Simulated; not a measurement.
# AgCa: ladder of basis sets from a Python script

How does the energy of AgCa converge with the basis? Aim: a ladder of basis sets, for AgCa, run from a script.

All numbers are computed with an electronic-structure code, driven from Python. The levels of theory stand in the script.

## (1) Starting point

Bond lengths: Ca1–Ag2 2.925 Å.

No structure file is read: the coordinates are typed or built in the script.

## (2) The script

basis_agca.py

```python
"""Basis-set convergence for AgCa."""

import dft as az

XC = "hf"


def main() -> None:
    geometry = (
        az.Crystal.molecule()
        .atom("Ca", [0.0, 0.0, 0.0])
        .atom("Ag", [0.0, 0.0, 2.925])
    )

    setup = (
        geometry.calculation()
        .functional(XC)
        .spin("collinear", total=1)
    )

    energies = {}
    for basis in ["def2-SVP", "def2-SVPD", "def2-TZVP", "def2-TZVPP"]:
        r = setup.basis(gaussian=basis).run().report
        size = r["n_frozen"] + r["n_occupied"][0] + r["n_virtual"][0]
        energies[basis] = (r["reference_energy_ev"] / 27.211386246, r["free_energy_ev"] / 27.211386246)
        print(f"{basis:14s} {size:4d} orbitals  reference {energies[basis][0]:14.6f} Ha  total {energies[basis][1]:14.6f} Ha")

    last = energies["def2-TZVPP"][1]
    for basis, (_, total) in energies.items():
        print(f"{basis:14s} lies {27.211386 * (total - last):9.4f} eV above def2-TZVPP")


if __name__ == "__main__":
    main()
```

## (3) The run

Run with:

```console
$ python basis_agca.py
```

Standard output:

```text
def2-SVP         55 orbitals  reference    -822.756513 Ha  total    -822.756513 Ha
def2-SVPD        61 orbitals  reference    -822.757980 Ha  total    -822.757980 Ha
def2-TZVP        76 orbitals  reference    -822.875520 Ha  total    -822.875520 Ha
def2-TZVPP       92 orbitals  reference    -822.875540 Ha  total    -822.875540 Ha
def2-SVP       lies    3.2389 eV above def2-TZVPP
def2-SVPD      lies    3.1990 eV above def2-TZVPP
def2-TZVP      lies    0.0006 eV above def2-TZVPP
def2-TZVPP     lies    0.0000 eV above def2-TZVPP
```

Wall time 16 s (1 thread of Arm Neoverse V1, shared host); peak memory 0.32 GiB.

## (4) Run by run

From the records of these 4 runs:

| run | basis | energy (eV) | <S²> | SCF cycles | CPU time (s) |
| --- | --- | --- | --- | --- | --- |
| 1 | def2-SVP | -22388.3453 | 0.82 | 119 | 1.8 |
| 2 | def2-SVPD | -22388.3852 | 0.81 | 147 | 3.1 |
| 3 | def2-TZVP | -22391.5836 | 0.82 | 145 | 4.3 |
| 4 | def2-TZVPP | -22391.5842 | 0.82 | 112 | 6.1 |

## (5) Summary of results

| quantity | value |
| --- | --- |
| runs compared | 4 |
| change of the total from set to set | -0.040, -3.198, -0.001 eV |

**Reading.** Against def2-SVP: def2-SVPD -1.5 mHa, def2-TZVP -119.0 mHa and def2-TZVPP -119.0 mHa. From the first set to the last the time grows from 1.8 to 6.1 s. Notes:
- The drop along the ladder measures the basis error, and is no property of the molecule.
- The geometry is a force-field or estimated start, not a minimum of this method, and the last set is no limit. Much of the fall in a total is atomic energy, which cancels in bond and reaction energies.
- def2 sets replace the cores of elements past krypton by effective core potentials.
- The species is open-shell (spin multiplicity 2).
- The spin state was assumed, and another may lie lower.
